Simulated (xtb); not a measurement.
# A workflow on triplet C2H6BFSi

Wanted: a geometry optimisation (triplet C2H6BFSi, GFN2-xTB), then vibrational wavenumbers (triplet C2H6BFSi, GFN2-xTB) of C2H6BFSi. 

The results are computed with xtb 6.7.1.

5 further runs of the same task are left out: 5 set aside as unsound or not needed.

### Step 1. The molecule

C2H6BFSi: 11 atoms, total charge 0, spin state triplet. SMILES of the parent species: `BC(=C)[SiH2]F`. The shape comes from a force field and isn't a relaxed structure. This is one conformer, not always the lowest. That shape belongs to the parent species and isn't relaxed for this state. The run starts from this shape.

Bond lengths: B1–C2 1.509 Å, C2–C3 1.337 Å, C2–Si4 1.846 Å, Si4–F5 1.754 Å, B1–H6 1.238 Å, B1–H7 1.195 Å, C3–H8 1.108 Å, C3–H9 1.051 Å, Si4–H10 1.414 Å, Si4–H11 1.488 Å. Some angles: B1–C2–C3 120.6°, B1–C2–Si4 119.3°, C3–C2–Si4 120.1°, C2–Si4–F5 106.2°, C2–B1–H6 122.5°, C2–B1–H7 123.3°, C2–C3–H8 120.3°, C2–C3–H9 120.6°, C2–Si4–H10 113.4°, C2–Si4–H11 110.3°.

### Step 2. A geometry optimisation at GFN2-xTB (run 1)

Input file coord:

```
$coord
     -1.321674451563      2.778275348425     -0.104123909467  b
      0.061794044275      0.321064468574     -0.524021054359  c
      0.972453063732     -0.267774191859     -2.806432267682  c
      0.473565366831     -1.885946672377      2.146728877575  si
     -2.155799562973     -3.903607255639      2.093627573473  f
     -1.656155975622      4.340133990428     -1.813003243966  h
     -2.249907923979      3.356342569948      1.871017835992  h
      2.095328326985     -2.014448048851     -3.077041048728  h
      0.865872510304      1.033491217558     -4.302717413160  h
      2.688324384893     -3.368436817145      1.966071060061  h
      0.349788305668     -0.496620025552      4.588821948429  h
$end
```

Command:

```bash
$ xtb coord --gfn 2 --norestart -o vtight -u 2 > coord.out
```

Log:

```text
* xtb version 6.7.1
[...]
          :  # basis functions                  32          :
[...]
          :  # electrons                        28          :
[...]
          :  Hamiltonian                  GFN2-xTB          :
[...]
          :  net charge                          0          :
          :  unpaired electrons                  2          :
[...]
   *** convergence criteria satisfied after 15 iterations ***
[...]
   *** GEOMETRY OPTIMIZATION CONVERGED AFTER 58 ITERATIONS ***
[...]
   *** convergence criteria satisfied after 3 iterations ***
[...]
         ::                     SUMMARY                     ::
         :::::::::::::::::::::::::::::::::::::::::::::::::::::
         :: total energy             -14.948445611760 Eh    ::
         :: gradient norm              0.000021207631 Eh/a0 ::
         :: HOMO-LUMO gap              2.300567659661 eV    ::
         ::.................................................::
         :: SCC energy               -15.101258649991 Eh    ::
         :: -> isotropic ES            0.046534693522 Eh    ::
         :: -> anisotropic ES          0.004226593671 Eh    ::
         :: -> anisotropic XC          0.005521506226 Eh    ::
         :: -> dispersion             -0.006324215839 Eh    ::
         :: repulsion energy           0.152813038231 Eh    ::
         :: add. restraining           0.000000000000 Eh    ::
         :: total charge               0.000000000000 e     ::
         :::::::::::::::::::::::::::::::::::::::::::::::::::::
[...]
        15        1.0000           -0.2909791              -7.9179 (HOMO)
        16                         -0.2064348              -5.6174 (LUMO)
[...]
     #   Z          covCN         q      C6AA      α(0)
     1   5 b        2.796     0.180    18.568     7.202
     2   6 c        2.759    -0.122    31.068     9.128
     3   6 c        2.885    -0.127    31.232     9.162
     4  14 si       3.486     0.545   100.023    19.386
     5   9 f        0.705    -0.279    12.091     4.106
     6   1 h        0.938    -0.075     4.755     3.409
     7   1 h        0.939    -0.103     5.676     3.725
     8   1 h        0.926     0.047     2.357     2.401
     9   1 h        0.926     0.061     2.191     2.315
    10   1 h        0.919    -0.061     4.372     3.270
    11   1 h        0.921    -0.067     4.525     3.327
[...]
molecular dipole:
                 x           y           z       tot (Debye)
 q only:        0.436       0.147       0.307
   full:        0.471       0.124       0.116       1.273
molecular quadrupole (traceless):
[...]
          | TOTAL ENERGY              -14.948445611760 Eh   |
          | GRADIENT NORM               0.000021207631 Eh/α |
          | HOMO-LUMO GAP               2.300567659661 eV   |
           -------------------------------------------------
[...]
```

Standard error:

```text
normal termination of xtb
```

It took 0.21 s on 1 thread of Intel Xeon 6975P-C (Granite Rapids), shared host.

Steps, from the record of the run:

| step | energy from the first frame kept (eV) |
| --- | --- |
| 0 | 0.0000 |
| 3 | -0.6294 |
| 6 | -0.6956 |
| 9 | -0.8101 |
| 12 | -0.7852 |
| 15 | -0.8627 |
| 18 | -0.8794 |
| 21 | -0.8849 |
| 24 | -0.8870 |
| 27 | -0.8876 |
| 30 | -0.8880 |
| 33 | -0.8883 |
| 36 | -0.8884 |
| 39 | -0.8886 |
| 42 | -0.8886 |
| 45 | -0.8886 |
| 48 | -0.8887 |
| 51 | -0.8887 |
| 54 | -0.8887 |
| 57 | -0.8887 |

After the run. Bond lengths: B1–C2 1.502 Å, C2–C3 1.408 Å, C2–Si4 1.907 Å, Si4–F5 1.614 Å, B1–H6 1.174 Å, B1–H7 1.171 Å, C3–H8 1.076 Å, C3–H9 1.077 Å, Si4–H10 1.460 Å, Si4–H11 1.452 Å. Some angles: B1–C2–C3 132.1°, B1–C2–Si4 116.8°, C3–C2–Si4 110.5°, C2–Si4–F5 107.3°, C2–B1–H6 118.2°, C2–B1–H7 121.7°, C2–C3–H8 122.4°, C2–C3–H9 120.8°, C2–Si4–H10 109.5°, C2–Si4–H11 115.3°.

### Step 3. Multiplicity 3: the harmonic vibrations at GFN2-xTB (run 2)

Input file xcontrol:

```
$hess
   step=0.001
$end
```

Input file mol.coord:

```
$coord
     -0.880385606941      3.189215191486      0.095695730951  b
      0.171908385557      0.627653635033     -0.526874540807  c
      0.843365872159     -0.510093772820     -2.835817508920  c
      0.192714270189     -1.806597072403      2.129154424616  si
     -1.437231204084     -4.200709996953      1.176014361877  f
     -2.020192816270      4.263637876903     -1.474269836127  h
     -0.665126904085      4.075969175467      2.111787841531  h
      2.706881495436     -1.242343748851     -3.186569574911  h
     -0.510415026261     -0.682380103602     -4.345425223577  h
      2.743787846650     -2.810589665156      2.438105748731  h
     -1.021756018324     -1.011268038332      4.457126934804  h
$end
```

Command:

```bash
$ xtb mol.coord --gfn 2 --hess --norestart --input xcontrol -u 2 > run.log
```

Log:

```text
* xtb version 6.7.1
[...]
          :  # basis functions                  32          :
[...]
          :  # electrons                        28          :
[...]
          :  Hamiltonian                  GFN2-xTB          :
[...]
          :  net charge                          0          :
          :  unpaired electrons                  2          :
[...]
   *** convergence criteria satisfied after 15 iterations ***
[...]
         ::                     SUMMARY                     ::
         :::::::::::::::::::::::::::::::::::::::::::::::::::::
         :: total energy             -14.948445611743 Eh    ::
         :: gradient norm              0.000024020421 Eh/a0 ::
         :: HOMO-LUMO gap              2.300605190918 eV    ::
         ::.................................................::
         :: SCC energy               -15.101258221071 Eh    ::
         :: -> isotropic ES            0.046535205145 Eh    ::
         :: -> anisotropic ES          0.004226602992 Eh    ::
         :: -> anisotropic XC          0.005521496839 Eh    ::
         :: -> dispersion             -0.006324221427 Eh    ::
         :: repulsion energy           0.152812609328 Eh    ::
         :: add. restraining           0.000000000000 Eh    ::
         :: total charge               0.000000000000 e     ::
         :::::::::::::::::::::::::::::::::::::::::::::::::::::
[...]
        15        1.0000           -0.2909804              -7.9180 (HOMO)
        16                         -0.2064348              -5.6174 (LUMO)
[...]
     #   Z          covCN         q      C6AA      α(0)
     1   5 b        2.796     0.180    18.568     7.202
     2   6 c        2.759    -0.122    31.068     9.128
     3   6 c        2.885    -0.127    31.232     9.162
     4  14 si       3.486     0.545   100.023    19.386
     5   9 f        0.705    -0.279    12.091     4.106
     6   1 h        0.938    -0.075     4.755     3.409
     7   1 h        0.939    -0.103     5.677     3.725
     8   1 h        0.926     0.047     2.357     2.401
     9   1 h        0.926     0.061     2.191     2.315
    10   1 h        0.919    -0.061     4.372     3.270
    11   1 h        0.921    -0.067     4.525     3.327
[...]
molecular dipole:
                 x           y           z       tot (Debye)
 q only:        0.436       0.147       0.307
   full:        0.471       0.124       0.116       1.274
molecular quadrupole (traceless):
[...]
          | TOTAL ENERGY              -14.948445611754 Eh   |
          | TOTAL ENTHALPY            -14.872901816407 Eh   |
          | TOTAL FREE ENERGY         -14.913079208090 Eh   |
          | GRADIENT NORM               0.000024049401 Eh/α |
[...]
```

Standard error:

```text
normal termination of xtb
```

It also wrote vibspectrum:

```text
$vibrational spectrum
#  mode     symmetry     wave number   IR intensity    selection rules
#                         cm**(-1)      (km*mol⁻¹)        IR
     1                      -0.00         0.00000          -
     2                      -0.00         0.00000          -
     3                      -0.00         0.00000          -
     4                       0.00         0.00000          -
     5                       0.00         0.00000          -
     6                       0.00         0.00000          -
     7        a             37.66         6.87898         YES
     8        a            148.42         4.27257         YES
     9        a            178.16         2.99564         YES
    10        a            251.39         3.88757         YES
    11        a            290.72         7.50897         YES
    12        a            328.36        15.87728         YES
    13        a            398.20        28.18799         YES
    14        a            415.11        38.77108         YES
    15        a            491.95        76.50245         YES
    16        a            566.61        27.66352         YES
    17        a            614.78        12.18679         YES
    18        a            719.35       199.03717         YES
    19        a            735.99        37.19701         YES
    20        a            761.90       244.79148         YES
    21        a            793.75        69.17374         YES
    22        a            810.08       276.06498         YES
    23        a            870.84        13.86754         YES
    24        a            995.60        12.04481         YES
    25        a           1147.04        22.77735         YES
    26        a           1319.07         0.72836         YES
    27        a           1354.00        36.93681         YES
    28        a           2276.25       249.09896         YES
    29        a           2355.70       178.24974         YES
    30        a           2584.43        79.71169         YES
    31        a           2626.72       112.36751         YES
    32        a           3071.23         1.22647         YES
    33        a           3093.36         9.31437         YES
$end
```

It took 0.21 s on 1 thread of Intel Xeon 6975P-C (Granite Rapids), shared host.

### Step 4. Results

| quantity | value |
| --- | --- |
| run 1, GFN2-xTB: total energy at the end | -14.94845 Eh |
| run 1, GFN2-xTB: dipole moment | 1.27 D |
| run 1, GFN2-xTB: HOMO energy (partly filled) | -7.92 eV |
| run 1, GFN2-xTB: LUMO energy | -5.62 eV |
| run 1, GFN2-xTB: dispersion energy | -16.60 kJ/mol |
| run 1, GFN2-xTB: mean polarisability (D4 model) | 67.4 bohr³ |
| multiplicity 3: total energy | -14.94845 Eh |
| multiplicity 3: dipole moment | 1.27 D |
| multiplicity 3: HOMO energy (partly filled) | -7.92 eV |
| multiplicity 3: LUMO energy | -5.62 eV |
| multiplicity 3: dispersion energy | -16.60 kJ/mol |
| multiplicity 3: mean polarisability (D4 model) | 67.4 bohr³ |
| multiplicity 3: lowest harmonic wavenumber | 38 cm⁻¹ |
| multiplicity 3: highest harmonic wavenumber | 3093 cm⁻¹ |
| multiplicity 3: zero-point energy | 174.9 kJ/mol |

**Reading.** The optimisation (run 1, GFN2-xTB) took 58 steps and changed the energy by -0.889 eV. Mulliken charges (run 1, GFN2-xTB) run from -0.28 on F5 to +0.55 on Si4. All 27 modes (multiplicity 3) are real, so the shape is a minimum at this level.
